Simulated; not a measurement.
# C2H3OSi: the cost of one run

All numbers below are computed with an electronic-structure code (RKS PBE-D4/def2-SVP).

## 1. The system as given

Bond lengths: C1–Si2 1.761 Å, Si2–C3 1.893 Å, C3–O4 1.119 Å, C1–H5 1.082 Å, C1–H6 1.084 Å, Si2–H7 1.444 Å. Angles: C1–Si2–C3 97.9°, C1–Si2–H7 154.1°, C3–Si2–H7 108.0°, Si2–C1–H5 122.8°, Si2–C1–H6 122.7°, H5–C1–H6 114.5°, Si2–C3–O4 171.8°.

Coordinates:

```xyz
7

C    -0.6526    1.0065   -0.3664
Si    0.6536    0.2672    0.5553
C     0.3449   -1.5300    0.0480
O     0.0434   -2.5352   -0.3409
H    -0.8432    2.0719   -0.3613
H    -1.3308    0.4309   -0.9867
H     1.7847    0.2887    1.4520
```

## 2. End point A

Contents of input.yaml:

```yaml
crystal:
  periodic: [false, false, false]
  atoms:
    - { symbol: C, position_ang: [-0.65258, 1.00652, -0.3664] }
    - { symbol: Si, position_ang: [0.65361, 0.26718, 0.55528] }
    - { symbol: C, position_ang: [0.34493, -1.53002, 0.04798] }
    - { symbol: O, position_ang: [0.04338, -2.53518, -0.34089] }
    - { symbol: H, position_ang: [-0.84318, 2.07191, -0.36128] }
    - { symbol: H, position_ang: [-1.33082, 0.43091, -0.9867] }
    - { symbol: H, position_ang: [1.78465, 0.28868, 1.45201] }
total_charge: 1
basis:
  gaussian: { orbitals: def2-SVP }
hamiltonian:
  xc: pbe
  dispersion: d4
relax:
  f_tol: 0.02
  max_steps: 50
output:
  orbitals: {}
```

The run is started by

```console
$ dft run input.yaml --threads 1 --pin off --max-ram 2048MiB --backend cpu --events-out ev --progress --plain --runs-dir out
```

What time and memory should one allow on 1 thread of an Arm CPU, shared host?

About 27 s, with a peak of 0.13 GiB.
